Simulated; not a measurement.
Predict the output of the script below (the DFT code, driven from Python).

Script `run_bde.py`:
```python
'''Cost of removing each kind of hydrogen from CH2ClNOSi, fragments frozen.'''

import dft

BASIS = 'def2-SVP'
XC = 'PBE0'


def energy(molecule, charge=0, unpaired=0):
    calc = molecule.calculation().basis(gaussian=BASIS).functional(XC)
    if charge:
        calc = calc.charge(charge)
    if unpaired:
        calc = calc.spin('collinear', total=unpaired)
    return calc.run().report['free_energy_ev']

def without(molecule, index):
    rest = dft.Crystal.molecule()
    for i, site in enumerate(molecule.cartesian_sites):
        if i != index:
            rest = rest.atom(site.symbol, site.position_ang)
    return rest


def main() -> None:
    geometry = (
        dft.Crystal.molecule()
        .atom('O', (-0.8151, -0.0094, 1.5628))
        .atom('Si', (0.3951, 0.1913, 0.4985))
        .atom('Cl', (1.7146, -1.2645, 0.9286))
        .atom('C', (0.3093, 0.6532, -1.1752))
        .atom('N', (-0.4843, -0.385, -1.0119))
        .atom('H', (-1.5451, -0.5338, 1.1781))
        .atom('H', (0.4867, 1.2803, -2.0265))
    )

    whole = energy(geometry, 0)
    hydrogen = energy(dft.Crystal.molecule().atom('H', (0, 0, 0)), 0, 1)
    print(f'E(molecule) = {whole:.5f} eV, E(H) = {hydrogen:.5f} eV')
    for index in [5, 6]:
        radical = energy(without(geometry, index), 0, 1)
        print(f'H{index}: homolysis {96.485332 * (radical + hydrogen - whole):.1f} kJ/mol')
        anion = energy(without(geometry, index), -1)
        print(f'H{index}: loss of a proton {96.485332 * (anion - whole):.1f} kJ/mol')


if __name__ == '__main__':
    main()
```

```console
$ python run_bde.py
E(molecule) = -24984.06955 eV, E(H) = -13.61361 eV
H5: homolysis 443.7 kJ/mol
H5: loss of a proton 1520.6 kJ/mol
H6: homolysis 371.6 kJ/mol
H6: loss of a proton 1547.9 kJ/mol
```

What to keep in mind:
- Total energies depend on the basis set; only differences at equal settings carry meaning.
- The geometry is a force-field or estimated start, not a minimum of this method, and the basis set is short of its limit. All parts are taken at fixed geometry, without zero-point energy.
- Anions want diffuse functions, which this basis lacks.
- Hardware and time: 9.1 s on 1 thread of Intel(R) Xeon(R) Platinum 8559C (Emerald Rapids), on a shared host, peak memory 0.29 GiB.
